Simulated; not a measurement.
This script for a polarisability from point charges of C2H3OSb, SMILES C#C[O][SbH2] with the DFT code, driven from Python holds a mistake.

Script `field_c2h3osb.py`:
```python
"""Response of C2H3OSb to a pair of distant point charges."""

import dft
from ase import Atoms
import numpy as np

params = {
    "ecut": "def2-SVPD",
    "functional": "pbe0",
}

atoms = Atoms(["C", "C", "O", "Sb", "H", "H", "H"], positions=[
    [1.9003, 0.0203, 0.3535],
    [0.7843, -0.4916, 0.4608],
    [-0.4501, -1.1145, 0.5835],
    [-2.0226, -0.3005, -0.2558],
    [2.7877, 0.5447, 0.2185],
    [-1.707, 1.3064, 0.3658],
    [-1.2313, -0.033, -1.7719],
])
c2h3osb = dft.Crystal.molecule_from_ase(atoms)

calc = (
    c2h3osb.calculation()
    .basis(params["ecut"])
    .functional(params["functional"])
    .forces()
)
# charges +q and -q at -R and +R make a nearly even field 2 k q / R^2 at the centre
centre = np.mean([site.position_ang for site in c2h3osb.cartesian_sites], axis=0)
field = 2 * 14.399645 * 3.0 / 30.0 ** 2


def dipole(axis, sign):
    arm = 30.0 * np.eye(3)[axis]
    pair = [{"charge": sign * 3.0, "position_ang": (centre - arm).tolist()}, {"charge": -sign * 3.0, "position_ang": (centre + arm).tolist()}]
    deck = calc.input().set(dft.key.basis.gaussian.point_charges, pair)
    return np.array(dft.Session.from_dict(deck).plan().execute().report["charge_distribution"]["dipole_moment_e_ang"])


print(f"field {field:.4f} V/A")
alpha = np.array([(dipole(axis, 1) - dipole(axis, -1)) / (2 * field) * 14.399645 for axis in range(3)])
print("polarisability tensor (A^3)")
print(np.array2string(alpha, precision=3, suppress_small=True))
print(f"mean {np.trace(alpha) / 3:.3f} A^3 = {np.trace(alpha) / 3 / 0.14818471:.2f} bohr^3")
```

Output of `python field_c2h3osb.py`:
```text
Traceback (most recent call last):
  File "field_c2h3osb.py", line 25, in <module>
    .basis(params["ecut"])
     ~~~~~^^^^^^^^^^^^^^^^
  ...
dft.errors.InputError: .basis: cutoff (an energy: a number in eV, or e.g. 30 * az.Ry) is a number, got 'def2-SVPD'
```
(Library frames cut from the traceback.)

Why does it end like this?

The fault: the basis name must go under gaussian=. Mended:

```diff
--- before
+++ after
@@ -7,3 +7,3 @@
 params = {
-    "ecut": "def2-SVPD",
+    "basis_set": "def2-SVPD",
     "functional": "pbe0",
@@ -24,3 +24,3 @@
     c2h3osb.calculation()
-    .basis(params["ecut"])
+    .basis(gaussian=params["basis_set"])
     .functional(params["functional"])
```

With that change:

```console
$ python field_c2h3osb.py
field 0.0960 V/A
polarisability tensor (A^3)
[[13.375  0.848  0.379]
 [ 0.83   8.771  0.122]
 [ 0.372  0.117  8.619]]
mean 10.255 A^3 = 69.20 bohr^3
```

The geometry is a force-field or estimated start, not a minimum of this method, and the basis set is short of its limit. The field of two point charges is only nearly even. def2 sets replace the cores of elements past krypton by effective core potentials. Finished in 30 s on 1 thread of Intel(R) Xeon(R) CPU @ 2.60GHz (Ice Lake), on a shared host, peak memory 0.34 GiB.
